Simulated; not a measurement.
# A Y vacancy in rocksalt YN, 63 atoms, charge −3, part 2 of 2

PAW.

**4. Elastic band between the two sites**

The input, in.yaml:

```yaml
crystal:
  lattice:
    - [9.712896, 0.000000, 0.000000]
    - [0.000000, 9.712896, 0.000000]
    - [0.000000, 0.000000, 9.712896]
  atoms:
    - { symbol: N, position: [0.249152, 0.999586, 0.000002] }
    - { symbol: N, position: [0.247696, 0.999286, 0.500069] }
    - { symbol: N, position: [0.247692, 0.499607, 0.999791] }
    - { symbol: N, position: [0.233434, 0.499309, 0.499745] }
    - { symbol: N, position: [0.750771, 0.999647, 0.000073] }
    - { symbol: N, position: [0.752244, 0.999774, 0.500070] }
    - { symbol: N, position: [0.752194, 0.499610, 0.000309] }
    - { symbol: N, position: [0.766402, 0.499820, 0.500275] }
    - { symbol: N, position: [0.999918, 0.248855, 0.000080] }
    - { symbol: N, position: [0.999710, 0.247290, 0.500085] }
    - { symbol: N, position: [0.999966, 0.750447, 0.000119] }
    - { symbol: N, position: [0.000225, 0.751981, 0.500066] }
    - { symbol: N, position: [0.499960, 0.247371, 0.999803] }
    - { symbol: N, position: [0.499712, 0.233181, 0.499821] }
    - { symbol: N, position: [0.499958, 0.751896, 0.000265] }
    - { symbol: N, position: [0.500245, 0.765898, 0.500306] }
    - { symbol: N, position: [0.999957, 0.999648, 0.249288] }
    - { symbol: N, position: [0.000012, 0.999710, 0.750892] }
    - { symbol: N, position: [0.999738, 0.499668, 0.247693] }
    - { symbol: N, position: [0.000219, 0.499700, 0.752407] }
    - { symbol: N, position: [0.499998, 0.999314, 0.247769] }
    - { symbol: N, position: [0.500001, 0.999877, 0.752337] }
    - { symbol: N, position: [0.499740, 0.499344, 0.233663] }
    - { symbol: N, position: [0.500221, 0.499921, 0.766318] }
    - { symbol: N, position: [0.250819, 0.250491, 0.250923] }
    - { symbol: N, position: [0.250780, 0.250495, 0.749275] }
    - { symbol: N, position: [0.250776, 0.748893, 0.250871] }
    - { symbol: N, position: [0.250667, 0.748803, 0.749219] }
    - { symbol: N, position: [0.749298, 0.250479, 0.250895] }
    - { symbol: N, position: [0.749157, 0.250394, 0.749192] }
    - { symbol: N, position: [0.749164, 0.748796, 0.250729] }
    - { symbol: N, position: [0.749135, 0.748773, 0.749157] }
    - { symbol: Y, position: [0.999793, 0.999517, 0.999892] }
    - { symbol: Y, position: [0.999809, 0.999571, 0.499960] }
    - { symbol: Y, position: [0.999839, 0.499572, 0.999864] }
    - { symbol: Y, position: [0.999923, 0.499548, 0.499954] }
    - { symbol: Y, position: [0.499874, 0.999556, 0.999988] }
    - { symbol: Y, position: [0.499847, 0.999573, 0.499841] }
    - { symbol: Y, position: [0.499858, 0.499590, 0.999978] }
    - { symbol: Y, position: [0.251671, 0.251378, 0.000127] }
    - { symbol: Y, position: [0.255958, 0.255658, 0.500097] }
    - { symbol: Y, position: [0.251560, 0.747839, 0.999952] }
    - { symbol: Y, position: [0.255536, 0.743941, 0.499933] }
    - { symbol: Y, position: [0.748097, 0.251306, 0.999971] }
    - { symbol: Y, position: [0.744213, 0.255277, 0.499887] }
    - { symbol: Y, position: [0.747974, 0.747706, 0.999675] }
    - { symbol: Y, position: [0.743677, 0.743429, 0.499808] }
    - { symbol: Y, position: [0.251615, 0.999738, 0.251714] }
    - { symbol: Y, position: [0.251579, 0.999537, 0.748192] }
    - { symbol: Y, position: [0.255907, 0.499715, 0.256056] }
    - { symbol: Y, position: [0.255564, 0.499538, 0.744267] }
    - { symbol: Y, position: [0.748126, 0.999506, 0.251622] }
    - { symbol: Y, position: [0.747901, 0.999341, 0.748031] }
    - { symbol: Y, position: [0.744265, 0.499593, 0.255587] }
    - { symbol: Y, position: [0.743638, 0.499374, 0.743756] }
    - { symbol: Y, position: [0.000048, 0.251367, 0.251700] }
    - { symbol: Y, position: [0.999814, 0.251248, 0.748161] }
    - { symbol: Y, position: [0.999838, 0.747779, 0.251645] }
    - { symbol: Y, position: [0.999656, 0.747669, 0.747996] }
    - { symbol: Y, position: [0.500020, 0.255811, 0.256095] }
    - { symbol: Y, position: [0.499844, 0.255238, 0.744193] }
    - { symbol: Y, position: [0.499848, 0.743761, 0.255663] }
    - { symbol: Y, position: [0.499637, 0.743408, 0.743730] }
  symmetry: { detect: false }
kpoints:
  mp_grid: { grid: [1, 1, 1], shift: [0.25, 0.25, 0.25] }
hamiltonian:
  xc: pbesol
total_charge: -3
scf:
  occupations: { method: fermi_dirac, width: 0.01 }
neb:
  images: 5
  f_tol: 0.06
  max_iterations: 90
  relax_end_points: true
  final_atoms:
    - { symbol: N, position: [0.249152, 0.999586, 0.000002] }
    - { symbol: N, position: [0.247696, 0.999286, 0.500069] }
    - { symbol: N, position: [0.247692, 0.499607, 0.999791] }
    - { symbol: N, position: [0.233434, 0.499309, 0.499745] }
    - { symbol: N, position: [0.750771, 0.999647, 0.000073] }
    - { symbol: N, position: [0.752244, 0.999774, 0.500070] }
    - { symbol: N, position: [0.752194, 0.499610, 0.000309] }
    - { symbol: N, position: [0.766402, 0.499820, 0.500275] }
    - { symbol: N, position: [0.999918, 0.248855, 0.000080] }
    - { symbol: N, position: [0.999710, 0.247290, 0.500085] }
    - { symbol: N, position: [0.999966, 0.750447, 0.000119] }
    - { symbol: N, position: [0.000225, 0.751981, 0.500066] }
    - { symbol: N, position: [0.499960, 0.247371, 0.999803] }
    - { symbol: N, position: [0.499712, 0.233181, 0.499821] }
    - { symbol: N, position: [0.499958, 0.751896, 0.000265] }
    - { symbol: N, position: [0.500245, 0.765898, 0.500306] }
    - { symbol: N, position: [0.999957, 0.999648, 0.249288] }
    - { symbol: N, position: [0.000012, 0.999710, 0.750892] }
    - { symbol: N, position: [0.999738, 0.499668, 0.247693] }
    - { symbol: N, position: [0.000219, 0.499700, 0.752407] }
    - { symbol: N, position: [0.499998, 0.999314, 0.247769] }
    - { symbol: N, position: [0.500001, 0.999877, 0.752337] }
    - { symbol: N, position: [0.499740, 0.499344, 0.233663] }
    - { symbol: N, position: [0.500221, 0.499921, 0.766318] }
    - { symbol: N, position: [0.250819, 0.250491, 0.250923] }
    - { symbol: N, position: [0.250780, 0.250495, 0.749275] }
    - { symbol: N, position: [0.250776, 0.748893, 0.250871] }
    - { symbol: N, position: [0.250667, 0.748803, 0.749219] }
    - { symbol: N, position: [0.749298, 0.250479, 0.250895] }
    - { symbol: N, position: [0.749157, 0.250394, 0.749192] }
    - { symbol: N, position: [0.749164, 0.748796, 0.250729] }
    - { symbol: N, position: [0.749135, 0.748773, 0.749157] }
    - { symbol: Y, position: [0.999793, 0.999517, 0.999892] }
    - { symbol: Y, position: [0.999809, 0.999571, 0.499960] }
    - { symbol: Y, position: [0.999839, 0.499572, 0.999864] }
    - { symbol: Y, position: [0.999923, 0.499548, 0.499954] }
    - { symbol: Y, position: [0.499874, 0.999556, 0.999988] }
    - { symbol: Y, position: [0.499847, 0.999573, 0.499841] }
    - { symbol: Y, position: [0.499858, 0.499590, 0.999978] }
    - { symbol: Y, position: [0.251671, 0.251378, 0.000127] }
    - { symbol: Y, position: [0.255958, 0.255658, 0.500097] }
    - { symbol: Y, position: [0.251560, 0.747839, 0.999952] }
    - { symbol: Y, position: [0.255536, 0.743941, 0.499933] }
    - { symbol: Y, position: [0.748097, 0.251306, 0.999971] }
    - { symbol: Y, position: [0.744213, 0.255277, 0.499887] }
    - { symbol: Y, position: [0.747974, 0.747706, 0.999675] }
    - { symbol: Y, position: [0.500000, 0.500000, 0.500000] }
    - { symbol: Y, position: [0.251615, 0.999738, 0.251714] }
    - { symbol: Y, position: [0.251579, 0.999537, 0.748192] }
    - { symbol: Y, position: [0.255907, 0.499715, 0.256056] }
    - { symbol: Y, position: [0.255564, 0.499538, 0.744267] }
    - { symbol: Y, position: [0.748126, 0.999506, 0.251622] }
    - { symbol: Y, position: [0.747901, 0.999341, 0.748031] }
    - { symbol: Y, position: [0.744265, 0.499593, 0.255587] }
    - { symbol: Y, position: [0.743638, 0.499374, 0.743756] }
    - { symbol: Y, position: [0.000048, 0.251367, 0.251700] }
    - { symbol: Y, position: [0.999814, 0.251248, 0.748161] }
    - { symbol: Y, position: [0.999838, 0.747779, 0.251645] }
    - { symbol: Y, position: [0.999656, 0.747669, 0.747996] }
    - { symbol: Y, position: [0.500020, 0.255811, 0.256095] }
    - { symbol: Y, position: [0.499844, 0.255238, 0.744193] }
    - { symbol: Y, position: [0.499848, 0.743761, 0.255663] }
    - { symbol: Y, position: [0.499637, 0.743408, 0.743730] }
```

Launch:

```sh
$ dft run in.yaml --threads 8 --pin off --max-ram 118750MiB --runs-dir r --events-out ev --progress --plain --backend cuda --devices 0, --max-vram 170GiB
```

From the report of the run (the log itself wasn't saved):

```csv
item,value
plane waves,17845
k points,1
bands,315
electrons,504
SCF iterations of the last step,6
free energy (eV),-129829.9603
E at zero smearing (eV),-129829.9603
Fermi energy (eV),12.156
largest force (eV/Å),0.022 on atom 46
```

It took 29 s on 1 × NVIDIA GB200 with 8 threads of Arm Neoverse-V2, shared host; peak host memory 2.5 GiB.

The converged band, image by image:

```csv
image,path (Å),energy (eV),Y47: x,y,z (Å)
0,0.00,0.000,7.223,7.221,4.854
1,0.64,0.787,6.875,6.873,4.765
2,1.28,2.428,6.482,6.480,4.590
3,1.92,3.106,6.053,6.051,4.444
4,2.55,2.405,5.639,5.638,4.599
5,3.17,0.776,5.257,5.255,4.771
6,3.80,0.000,4.916,4.913,4.858
```

At the highest image the nearest atoms to Y47 are N8 at 2.11 Å, N16 at 2.11 Å, N23 at 2.54 Å, N31 at 2.56 Å, Y62 at 2.87 Å.

The barrier read from these images is 3.11 eV, at the single k point (¼, ¼, ¼) in a cell of 63 atoms; the order of the top was left open.

**5. HSE06 on the same atoms**

The input, in.yaml:

```yaml
crystal:
  lattice:
    - [9.712896, 0.000000, 0.000000]
    - [0.000000, 9.712896, 0.000000]
    - [0.000000, 0.000000, 9.712896]
  atoms:
    - { symbol: N, position: [0.248057, 0.001528, 0.999503] }
    - { symbol: N, position: [0.246872, 0.002710, 0.498726] }
    - { symbol: N, position: [0.251801, 0.499414, 0.001799] }
    - { symbol: N, position: [0.235981, 0.498650, 0.499719] }
    - { symbol: N, position: [0.750150, 0.998220, 0.003185] }
    - { symbol: N, position: [0.750832, 0.013825, 0.500583] }
    - { symbol: N, position: [0.755795, 0.494475, 0.001094] }
    - { symbol: N, position: [0.772234, 0.477305, 0.517784] }
    - { symbol: N, position: [0.001938, 0.247808, 0.999602] }
    - { symbol: N, position: [0.003084, 0.246567, 0.498873] }
    - { symbol: N, position: [0.998516, 0.749889, 0.003279] }
    - { symbol: N, position: [0.014191, 0.750563, 0.500656] }
    - { symbol: N, position: [0.499831, 0.251504, 0.002057] }
    - { symbol: N, position: [0.498967, 0.235643, 0.499927] }
    - { symbol: N, position: [0.494791, 0.755484, 0.001207] }
    - { symbol: N, position: [0.477624, 0.771957, 0.518158] }
    - { symbol: N, position: [0.997729, 0.997419, 0.250908] }
    - { symbol: N, position: [0.998742, 0.998441, 0.749595] }
    - { symbol: N, position: [0.002014, 0.498742, 0.248098] }
    - { symbol: N, position: [0.003913, 0.500055, 0.753581] }
    - { symbol: N, position: [0.499064, 0.001668, 0.248144] }
    - { symbol: N, position: [0.500366, 0.003653, 0.753686] }
    - { symbol: N, position: [0.511459, 0.511136, 0.249503] }
    - { symbol: N, position: [0.505735, 0.505394, 0.765840] }
    - { symbol: N, position: [0.252103, 0.251727, 0.250651] }
    - { symbol: N, position: [0.251694, 0.251315, 0.749256] }
    - { symbol: N, position: [0.248302, 0.750439, 0.248148] }
    - { symbol: N, position: [0.247182, 0.749833, 0.753589] }
    - { symbol: N, position: [0.750821, 0.247974, 0.248158] }
    - { symbol: N, position: [0.750211, 0.246917, 0.753577] }
    - { symbol: N, position: [0.738272, 0.737980, 0.250693] }
    - { symbol: N, position: [0.745947, 0.745613, 0.766725] }
    - { symbol: Y, position: [0.997943, 0.997661, 0.000021] }
    - { symbol: Y, position: [0.996062, 0.995762, 0.499912] }
    - { symbol: Y, position: [0.005437, 0.499119, 0.997029] }
    - { symbol: Y, position: [0.999563, 0.501991, 0.500497] }
    - { symbol: Y, position: [0.499395, 0.005180, 0.996994] }
    - { symbol: Y, position: [0.502340, 0.999230, 0.500426] }
    - { symbol: Y, position: [0.498191, 0.497841, 0.000011] }
    - { symbol: Y, position: [0.251604, 0.251290, 0.000025] }
    - { symbol: Y, position: [0.253670, 0.253388, 0.500118] }
    - { symbol: Y, position: [0.243977, 0.750087, 0.997011] }
    - { symbol: Y, position: [0.250287, 0.747714, 0.500133] }
    - { symbol: Y, position: [0.750381, 0.243739, 0.997042] }
    - { symbol: Y, position: [0.747989, 0.249941, 0.500164] }
    - { symbol: Y, position: [0.750861, 0.750526, 0.999900] }
    - { symbol: Y, position: [0.623241, 0.623018, 0.457552] }
    - { symbol: Y, position: [0.248479, 0.001271, 0.252125] }
    - { symbol: Y, position: [0.249409, 0.999707, 0.747438] }
    - { symbol: Y, position: [0.255977, 0.502501, 0.259519] }
    - { symbol: Y, position: [0.255674, 0.501749, 0.741388] }
    - { symbol: Y, position: [0.746982, 0.993480, 0.258951] }
    - { symbol: Y, position: [0.747751, 0.992941, 0.741184] }
    - { symbol: Y, position: [0.758498, 0.491138, 0.230936] }
    - { symbol: Y, position: [0.749357, 0.499543, 0.751505] }
    - { symbol: Y, position: [0.001608, 0.248119, 0.252101] }
    - { symbol: Y, position: [0.000007, 0.249102, 0.747370] }
    - { symbol: Y, position: [0.993737, 0.746638, 0.258918] }
    - { symbol: Y, position: [0.993261, 0.747464, 0.741149] }
    - { symbol: Y, position: [0.502803, 0.255659, 0.259500] }
    - { symbol: Y, position: [0.502060, 0.255350, 0.741348] }
    - { symbol: Y, position: [0.491459, 0.758167, 0.230838] }
    - { symbol: Y, position: [0.499830, 0.749073, 0.751531] }
  symmetry: { detect: false }
kpoints:
  mp_grid: { grid: [1, 1, 1], shift: [0.25, 0.25, 0.25] }
hamiltonian:
  xc: hse06
total_charge: -3
scf:
  occupations: { method: fermi_dirac, width: 0.01 }
output:
  forces: true
  eigenvalues: true
  populations: true
  charged_corrections: { epsilon: 20 }
  eigenstates: { kpoints: [[0.25, 0.25, 0.25]], e_range: [-6.0, 6.0], localisation: true }
```

Launch:

```sh
$ dft run in.yaml --threads 8 --pin off --max-ram 118750MiB --runs-dir r --events-out ev --progress --plain --backend cuda --devices 0, --max-vram 170GiB
```

Only the run's report was kept, not its log:

```csv
item,value
plane waves,17845
k points,1
bands,315
electrons,504
SCF iterations,21
outer exchange loops,2
free energy (eV),-131735.5502
E at zero smearing (eV),-131735.5502
Fermi energy (eV),12.162
largest force (eV/Å),0.172 on atom 16
monopole term (eV),0.946
```

Wall time 14 s (1 × NVIDIA GB200 with 8 threads of Arm Neoverse-V2, shared host); peak host memory 3.2 GiB.

Top filled level 11.044 eV, lowest empty level 13.280 eV: 2.24 eV apart at the single k point (¼, ¼, ¼).

The states next to the gap (eigenstates.tsv), from the top filled level:

```csv
level (eV),spin,filling,atoms sharing it,main element,its share,largest atom
-0.49,both,2.00,24.4,N,0.85,–
-0.38,both,2.00,17.1,N,0.85,N32 (0.14)
-0.16,both,2.00,12.5,N,0.84,N12 (0.13)
-0.12,both,2.00,16.1,N,0.87,N24 (0.12)
0.00,both,2.00,11.9,N,0.86,N4 (0.13)
2.24,both,0.00,45.0,Y,0.59,–
2.34,both,0.00,54.1,Y,0.59,–
2.36,both,0.00,52.2,Y,0.59,–
```

**6. What came out**

What follows sums up all 2 parts.

```
                   level         time  top filled to lowest empty (eV)
      PBEsol, relaxation  4.2 s (GPU)                             1.06
                   HSE06   15 s (GPU)                             2.06
HSE06, at the band's top   14 s (GPU)                             2.24
```

| quantity | value |
| --- | --- |
| relaxation | 4 recorded steps, 2.44 eV gained |
| largest shift | 0.18 Å (N8) |
| barrier forwards, backwards | 3.11, 3.11 eV |
| jump | Y by 3.26 Å |
| band iterations | 16 |
| top less start by HSE06 | 3.30 eV |

**In words.** Relaxation gains 2.44 eV, with shifts up to 0.18 Å (N8). The PBEsol barrier is 3.11 eV forwards and 3.11 eV back, about 120 times kT at 300 K, without charge corrections. The cell's size and k points aren't converged for it. The program's check left the order of the top open. On the same two geometries HSE06 gives 3.30 eV. At the same k points, PBEsol gives a spacing 1.00 eV smaller than the 2.06 eV of HSE06. In a defect cell this spacing can involve defect levels, so it need not be the gap.
